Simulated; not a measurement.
# HfGe (Pm-3m): a series of runs

Aim: see how the results for HfGe move with the level of theory and the settings. Levels: BPBE, LDA. Tasks: atomic charges, relaxation of cell and atoms.

Program: an electronic-structure code. These are calculated values, not measurements. Logs are shortened: lines on timing, memory, paths and dates and some standing lists are left out, and cuts for length are marked.

## (1) The cell of the first run

Symmetry: Pm-3m, No. 221, cubic system. The conventional cell has a = 3.501 Å, b = 3.501 Å, c = 3.501 Å, α = 90.00°, β = 90.00°, γ = 90.00°. Around Hf (site symmetry m-3m) lie 8 Ge at 3.03 Å. Around Ge (site symmetry m-3m) lie 8 Hf at 3.03 Å.

The cell was built by a generator and needn't be a form met in nature.

## (2) Atomic charges, BPBE, spin-orbit coupling, no magnetisation (as made, not relaxed: species swapped into the ErZn type (Pm-3m, No. 221))

The input, input.yaml:

```yaml
crystal:
  lattice:
    - [3.50083787, 0.0, 0.0]
    - [0.0, 3.50083787, 0.0]
    - [0.0, 0.0, 3.50083787]
  atoms:
    - { symbol: Hf, position: [0.0, 0.0, 0.0] }
    - { symbol: Ge, position: [0.5, 0.5, 0.5] }
hamiltonian:
  xc: { exchange: b88, correlation: pbe }
  pseudopotentials: { kind: paw_fr }
magnetization:
  noncollinear: true
  spin_orbit: true
kpoints:
  mp_grid: { grid: [6, 6, 6] }
scf:
  occupations: { method: gaussian, width: 0.025 }
output:
  forces: true
  stress: true
  eigenvalues: true
  bader: true
  populations: true
```

Potentials or basis: built-in PAW.

Launch:

```
$ dft run input.yaml --threads 1 --pin off --max-ram 2560MiB --backend cpu --events-out ev --progress --plain --runs-dir out
```

Output:

```text
Warning: RAYON_NUM_THREADS=1 ignored (pool sized by the plan → 1); use --threads N
Engine: dft, aarch64-unknown-linux-gnu
Pseudopotentials: kind: paw_fr
Pseudopotential: Hf, paw_fr, valence charge 26, recommended cutoff 420 eV (normal), Hf.paw#standard-fr
Pseudopotential: Ge, paw_fr, valence charge 14, recommended cutoff 420 eV (normal), Ge.paw#standard-fr
Functional definition: unnamed
  exchange = b88_x
  correlation = pbe_c
non-collinear run that drives no moment, with spin-orbit: no starting moment large enough to seed its density (crystal.atoms[].spin), no starting occupations that ask for one, no magnetisation constraint and no magnetic field, so the semilocal B_xc is pinned to zero
Crystal: 2 atoms, lattice volume = 42.906 Å³
Basis set: ecut = 420 eV, 847 PW (Γ), exchange–correlation on 48×48×48 points (8 copies of the dense FFT grid, shifted against one another)
Bands: 48, of which v1, the nominal top of the filled ones, is band 40 counted from 1 (39 counted from 0)
Symmetry: 48 space group operations + 48 with time reversal
Magnetic group: BNS 221.93 (UNI 1595), of the structure as read, at distance tolerance 3.5e-5 Å
k-points: 20 of 216
Projection manifold: j_resolved (fully-relativistic pseudo-atomic orbitals)
Non-local potential: Hf, projectors of the file, l = 0: 3, l = 1: 4, l = 2: 4, l = 3: 6
Non-local potential: Ge, projectors of the file, l = 0: 2, l = 1: 4, l = 2: 6, l = 3: 2
PAW form: soft (Blöchl's): semilocal exchange-correlation on the pseudo side does not see the compensation charge
PAW frozen core: Hf, regenerated for the run's functional, and the local potential with it (the file was generated under x = pbe(κ = 0.804, μ = 0.2195149727645171), c = pbe(β = 0.06672455060314922))
PAW frozen core: Ge, regenerated for the run's functional, and the local potential with it (the file was generated under x = pbe(κ = 0.804, μ = 0.2195149727645171), c = pbe(β = 0.06672455060314922))
PAW one-centre angular grid: Hf, 590 points (default); XC on 96 Gauss nodes
PAW one-centre angular grid: Ge, 590 points (default); XC on 96 Gauss nodes
Initial density: superposition of atomic densities (chi_scale 0.1, normalization cell, long waves kept (reshape's long-wave potential 0.00 eV rms))
Initial wavefunctions: pseudopotential atomic-orbital guess
Functional: x = b88, c = pbe(β = 0.06672455060314922)
SCF iter   1: F=—  HF=-20081.814312 eV  |F-HF|=—  |Δ(HF+E_count)|=         —  Δρ=5.07e-2  dr2=1.80e0  dr2_m=0.00e0 (ungated)  ethr=3.10e-3  |M|=0.00e0 ∫|m|=0.00e0 μB  |m|>n=0.0e0 m-floor=0.0e0 τ_xc=0.0e0  β_m=0.30  ⟨swp⟩=6.2  Hψ=1946  notcnv=0
preconditioner: auto → Resta (q_TF=auto, 2.697 Å⁻¹)  ε∞=4.9  [insulator: Δε(μ)=0.063 eV  Ē_g=17.252 eV  σ=0.025 eV  W_gap=0.67  n_scr=18 (ndim 8)  ℏωp=34.0 eV  f_vac=0.000  D(μ)=2.30/eV (n_scr^D=26)  ε∞_Penn≈4.9]
spin=Noncollinear: Resta preconditioning applied to the charge; magnetization (m_x, m_y, m_z) channels mix plain (no charge-response kernel on spin).
[... 16 lines left out ...]
Free energy (F): -20081.198833 eV
Harris-Foulkes:  -20081.198833 eV  (|F-HF|=4.55e-9)
Internal energy: -20081.196895 eV  (E = F + TS)
E sigma→0 (E₀):  -20081.197864 eV
Entropy (-TS):   -0.001938 eV (-0.969 meV/atom)
Fermi energy:    15.069532 eV
--- Per-component energies (eV) ---
  E_band       = -154.030530
  E_kinetic    = 530.033326
  E_local      = -7583.645059  (includes V_loc(G=0)·N_el)
  E_nonlocal   = -828.258504
  E_hartree    = 3472.087934
  E_xc         = -374.549085
  E_vxc        = -328.889560  (∫ρ·V_xc dr)
  E_paw        = -9007.661293  (= ΣΔE_a)
  E_vpaw       = 1112.553608  (= ΣTr[D̂ρ^β])
  E_aug_tail   = 0.000297  (compensation charges beyond the density's cutoff)
  E_ewald      = -6288.944202
  E_core_change = -0.260308  (= ΣΔE_core)
  E_smearing   = -0.001938  (= −TS)
  E_closure    = -0.000000  (closes the sum)
  Σ components = -20081.198833   (vs F -20081.198833, Δ=0.00e0)
--- Forces (eV/Å), atoms counted from 1 ---
  atom   1  Hf    -0.00000000     0.00000000     0.00000000
  atom   2  Ge     0.00000000     0.00000000     0.00000000
  max |Σ_I F_I| component: 1.42e-29 eV/Å
--- Stress (GPa, compression-positive) ---
      -11.975349       0.000000      -0.000000
        0.000000     -11.975349       0.000000
       -0.000000       0.000000     -11.975349
  P = ⅓ Tr σ = -11.9753 GPa (-119.753 kbar)
--- Band table (eV; the first three rows and the last of 20) ---
  k-point 0: bands = ["-47.2553", "-47.2553", "-21.5331", "-21.5331", "-13.7325", "-13.7325", "-13.7325", "-13.7325", "-9.4953", "-9.4953", "-9.4953", "-9.4953", "-8.9130", "-8.9130", "-8.9130", "-8.9130", "-8.9081", "-8.9081", "1.8069", "1.8069", "1.8193", "1.8193", "1.8193", "1.8193", "3.5502", "3.5502", "3.5583", "3.5583", "3.5583", "3.5583", "3.5684", "3.5684", "4.3487", "4.3487", "13.9366", "13.9366", "13.9366", "13.9366", "16.2653", "16.2653", "16.8485", "16.8485", "16.8485", "16.8485", "18.0944", "18.0944", "18.0944", "18.0944"]
  k-point 1: bands = ["-47.2540", "-47.2540", "-21.5392", "-21.5392", "-13.7669", "-13.7669", "-13.7285", "-13.7285", "-9.4951", "-9.4951", "-9.4933", "-9.4933", "-8.9128", "-8.9128", "-8.9101", "-8.9101", "-8.9081", "-8.9081", "1.8071", "1.8071", "1.8188", "1.8188", "1.8195", "1.8195", "3.5500", "3.5500", "3.5571", "3.5571", "3.5598", "3.5598", "3.5677", "3.5677", "4.7095", "4.7095", "12.9708", "12.9708", "14.1001", "14.1001", "15.6880", "15.6880", "16.0264", "16.0264", "16.2179", "16.2179", "18.2678", "18.2678", "19.0480", "19.0480"]
  k-point 2: bands = ["-47.2515", "-47.2515", "-21.5516", "-21.5516", "-13.8346", "-13.8346", "-13.7204", "-13.7204", "-9.4947", "-9.4947", "-9.4895", "-9.4895", "-8.9123", "-8.9123", "-8.9082", "-8.9082", "-8.9041", "-8.9041", "1.8074", "1.8074", "1.8180", "1.8180", "1.8198", "1.8198", "3.5487", "3.5487", "3.5542", "3.5542", "3.5637", "3.5637", "3.5675", "3.5675", "5.6835", "5.6835", "10.6638", "10.6638", "14.4706", "14.4706", "14.9303", "14.9303", "15.1501", "15.1501", "17.6461", "17.6461", "18.4155", "18.4155", "20.7113", "20.7113"]
  k-point 19: bands = ["-47.2403", "-47.2403", "-21.6014", "-21.6014", "-13.8916", "-13.8916", "-13.8916", "-13.8916", "-9.4837", "-9.4837", "-9.4837", "-9.4837", "-8.9191", "-8.9191", "-8.8927", "-8.8927", "-8.8927", "-8.8927", "1.8044", "1.8044", "1.8189", "1.8189", "1.8189", "1.8189", "3.5383", "3.5383", "3.5613", "3.5613", "3.5644", "3.5644", "3.5644", "3.5644", "9.0678", "9.0678", "11.3167", "11.3167", "11.3455", "11.3455", "11.3455", "11.3455", "17.4512", "17.4512", "18.6925", "18.6925", "18.6925", "18.6925", "19.8215", "19.8215"]
--- Löwdin populations: 2 sites ---
  site symbol       q [e]
     0     Hf     25.5759
     1     Ge     14.3536
  spilling = 0.001761 (of n_electrons = 40.000000)
--- Bader charges: 2 sites ---
  site symbol  charge [e]  shift [e]  m_x [muB]  m_y [muB]  m_z [muB]
     0     Hf      1.0268     0.0000     0.0000     0.0000     0.0000
     1     Ge     -1.0268     0.0000     0.0000     0.0000     0.0000
  estimated error of the sums over rays = 3.0e-4 e
```

bader_charges.tsv:

```text
# site	symbol	x_ang	y_ang	z_ang	partial_charge_e	electrons	volume_ang3	relative_density_drop	shared_charge_e	partial_wave_shift_e	spin_moment_x_mub	spin_moment_y_mub	spin_moment_z_mub
# quadrature_error_electrons = 3.0e-4
0	Hf	0.0000	0.0000	0.0000	1.02677	70.97323	19.05	-	1.02677	0.00000	0.00000	0.00000	0.00000
1	Ge	1.7504	1.7504	1.7504	-1.02677	33.02677	23.86	-	-1.02677	0.00000	0.00000	0.00000	0.00000
```

Wall time 35 s (1 thread of Arm Neoverse N1, shared host); peak memory 0.49 GiB.

What came out:

- Free energy: -20081.1988 eV
- Pressure: -12.0 GPa
- Band gap on the k mesh: none (metal or under the smearing width)
- Bader charges: Hf +1.03; Ge -1.03 e

Levels at points of the mesh, in eV from the Fermi level:
| k point | band 37 | band 38 | band 39 | band 40 | band 41 | band 42 | band 43 | band 44 |
| --- | --- | --- | --- | --- | --- | --- | --- | --- |
| (0.00, 0.00, 0.00) | -1.13 | -1.13 | 1.20 | 1.20 | 1.78 | 1.78 | 1.78 | 1.78 |
| (0.00, 0.00, -0.50) | -0.44 | -0.44 | -0.42 | -0.42 | -0.20 | -0.20 | 3.42 | 3.42 |
| (0.00, -0.50, -0.50) | -2.62 | -2.62 | -1.68 | -1.68 | 1.44 | 1.44 | 1.62 | 1.62 |
| (-0.50, -0.50, -0.50) | -3.72 | -3.72 | -3.72 | -3.72 | 2.38 | 2.38 | 3.62 | 3.62 |

Caveat: the PAW data sets come from PBE, with cores solved anew for the run's functional, which leaves a small shift of forces and pressure.

## (3) Relaxation of cell and atoms, LDA, spin-orbit coupling, no magnetisation (as made, not relaxed: species swapped into the ErZn type (Pm-3m, No. 221))

The input, input.yaml:

```yaml
crystal:
  lattice:
    - [3.50083787, 0.0, 0.0]
    - [0.0, 3.50083787, 0.0]
    - [0.0, 0.0, 3.50083787]
  atoms:
    - { symbol: Hf, position: [0.0, 0.0, 0.0] }
    - { symbol: Ge, position: [0.5, 0.5, 0.5] }
hamiltonian:
  xc: lda
  pseudopotentials: { kind: nc_fr, xc_functional: pbe }
magnetization:
  noncollinear: true
  spin_orbit: true
kpoints:
  mp_grid: { grid: [8, 8, 8] }
scf:
  occupations: { method: cold, width: 0.01 }
output:
  forces: true
  stress: true
  write_density: true
  write_potential: true
  elf: true
  volumetric_format: npy
relax:
  f_tol: 0.01
  max_steps: 40
  cell: { stress_tol: 0.05 }
```

Potentials or basis: PseudoDojo standard (PBE files).

Launch:

```
$ dft run input.yaml --threads 1 --pin off --max-ram 2560MiB --backend cpu --events-out ev --progress --plain --runs-dir out
```

It took 4.8 min on 1 thread of Arm Neoverse N1, shared host; peak memory 0.54 GiB.

Results (log left out):

| Property | Result |
| --- | --- |
| Free energy | -3956.0963 eV |
| Relaxed volume | 17.55 Å³/atom |
| Relaxed cell | a = 3.274 Å, b = 3.274 Å, c = 3.274 Å, α = 90.00°, β = 90.00°, γ = 90.00° |
| Space group after relaxing (to 0.05 Å) | Pm-3m (No. 221) |
| Energy gained by relaxing | 257.9 meV/atom |
| Ionic steps | 8 |
| Pressure after relaxing | 0.0 GPa |
| Band gap on the k mesh | none (metal or under the smearing width) |

The path:
```csv
step,energy change (eV),largest force (eV/Å),volume (Å³)
1,0.0000,0.0000,42.91
2,-0.4790,0.0000,36.93
3,-0.5083,0.0000,34.31
4,-0.5164,0.0000,35.19
5,-0.5165,0.0000,35.12
6,-0.5159,0.0000,35.12
7,-0.5159,0.0000,35.11
8,-0.5159,0.0000,35.11
```

Final structure:
```cif
data_structure
_symmetry_space_group_name_H-M 'P 1'
_symmetry_Int_Tables_number 1
_cell_length_a 3.2744
_cell_length_b 3.2744
_cell_length_c 3.2744
_cell_angle_alpha 90.000
_cell_angle_beta 90.000
_cell_angle_gamma 90.000
_cell_volume 35.11
loop_
_atom_site_label
_atom_site_type_symbol
_atom_site_fract_x
_atom_site_fract_y
_atom_site_fract_z
_atom_site_occupancy
Hf1 Hf 0.00000 0.00000 0.00000 1
Ge1 Ge 0.50000 0.50000 0.50000 1
```

Levels at points of the mesh, in eV from the Fermi level:
```
              k point  band 23  band 24  band 25  band 26  band 27  band 28  band 29  band 30
   (0.00, 0.00, 0.00)    -1.58    -1.58     1.63     1.63     2.38     2.38     2.38     2.38
  (0.00, 0.00, -0.50)    -0.67    -0.67    -0.58    -0.58    -0.36    -0.36     4.25     4.25
 (0.00, -0.50, -0.50)    -2.70    -2.70    -1.82    -1.82     1.68     1.68     1.85     1.85
(-0.50, -0.50, -0.50)    -4.59    -4.59    -4.59    -4.59     3.20     3.20     4.83     4.83
```

Caveat: the volume moved by over 15 %; the plane-wave basis is chosen anew once the cell has moved, so the energies of steps on either side of that aren't comparable; the potentials were made for another functional, which shifts forces and pressure.
